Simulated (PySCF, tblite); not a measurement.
# C7H9SSe−: geometry, infrared bands and NMR shifts

Wanted: the infrared bands and NMR shifts of C7H9SSe− (`[C-]#CCC1(SC)C[Se]C1`), by calculation.

The runs use tblite 0.8.0 and PySCF 2.14.0, with density-fitted response routines of our own; the level of theory stands in each step. All values are computed, except where a source is named. Atoms count from 0, in the outputs and in this text.

## Step 1: The starting structure

18 atoms, charge -1, multiplicity 1; geometry from: force field or distance geometry start.

Bonds of the start (Å): C0–C1 1.19, C1–C2 1.48, C2–C3 1.55, C3–S4 1.84, S4–C5 1.82, C3–C6 1.54, C6–Se7 1.93, Se7–C8 1.94, C8–C3 1.53, C2–H9 1.12, C2–H10 1.10, C5–H11 1.11, C5–H12 1.11, C5–H13 1.11, C6–H14 1.12, C6–H15 1.10, C8–H16 1.11, C8–H17 1.12.

## Step 2: Relaxing the molecule with GFN2-xTB

What the job is given:

```
{"job": {"kind": "relax", "xc": "GFN2-xTB", "basis": "xTB"}, "charge": -1, "multiplicity": 1}
C     -1.271900     3.142700     0.277100
C     -0.983400     2.034200     0.610000
C     -0.601000     0.665500     1.040100
C     -0.357000    -0.249800    -0.186300
S      0.908100     0.396700    -1.348800
C      2.297900     0.552200    -0.190900
C     -0.043700    -1.695800     0.243800
Se    -1.616300    -2.498800    -0.547600
C     -1.651900    -0.599600    -0.921200
H     -1.436800     0.260300     1.668300
H      0.287700     0.720300     1.679400
H      3.237200     0.671000    -0.765800
H      2.391600    -0.347200     0.460300
H      2.170900     1.452100     0.442600
H     -0.042000    -1.840200     1.350700
H      0.868600    -2.111300    -0.213200
H     -1.600700    -0.409500    -2.013200
H     -2.566100    -0.136500    -0.481600
```

On the command line:

```bash
> OMP_NUM_THREADS=1 python probes_run.py task.json out
```

This one command runs all jobs of the session in turn.

**Question.** This job is followed by: GFN2-xTB harmonic vibrations, gas phase; GIAO PBE0/pcSseg-1 NMR shielding, non-relativistic, gas phase. Predict these results of the whole session: strongest single infrared mode (GFN2-xTB); zero-point energy (GFN2-xTB); ¹³C shifts against TMS (PBE0/pcSseg-1, means over atoms taken as alike); ¹H shifts against TMS (PBE0/pcSseg-1, means over atoms taken as alike); ³³S shifts against CS2 (PBE0/pcSseg-1); ⁷⁷Se shifts against Me2Se (PBE0/pcSseg-1).

The runs gave:

| quantity | value |
| --- | --- |
| strongest single infrared mode (GFN2-xTB) | 2006 cm⁻¹, 460 km/mol |
| zero-point energy (GFN2-xTB) | 82.1 kcal/mol |
| ¹³C shifts against TMS (PBE0/pcSseg-1, means over atoms taken as alike) | 198.0, 94.6, 49.0, 44.7, 41.9, 17.0 ppm |
| ¹H shifts against TMS (PBE0/pcSseg-1, means over atoms taken as alike) | 4.42, 4.42, 3.52, 3.23 ppm |
| ³³S shifts against CS2 (PBE0/pcSseg-1) | 82 ppm |
| ⁷⁷Se shifts against Me2Se (PBE0/pcSseg-1) | -3 ppm |

In words: Relaxing lowered the energy by 0.486 eV in 165 steps; the close pair that moved most is Se7–C8, from 1.936 to 2.018 Å. The lowest mode is slightly imaginary (17i cm⁻¹), a soft motion within the noise of the Hessian, so the minimum is not strictly shown. The strongest single mode, at 2006 cm⁻¹, moves mainly C1 and C0. GFN2-xTB is a fitted tight-binding method: band positions and strengths are rough. Its intensities can rank the bands wrongly. At PBE0/pcSseg-1: The largest span, 1484 ppm, is at Se7, where the paramagnetic term is -1238 ppm. Spin-orbit coupling is left out, which matters for shieldings and couplings at and beside the heavy atoms.

Wall times with 18 atoms in the input: PBE0/pcSseg-1 NMR shielding in PySCF, 2.3 min, on one thread of Intel Xeon at 2.7 GHz. The hosts were shared with other jobs, which can slow a run.
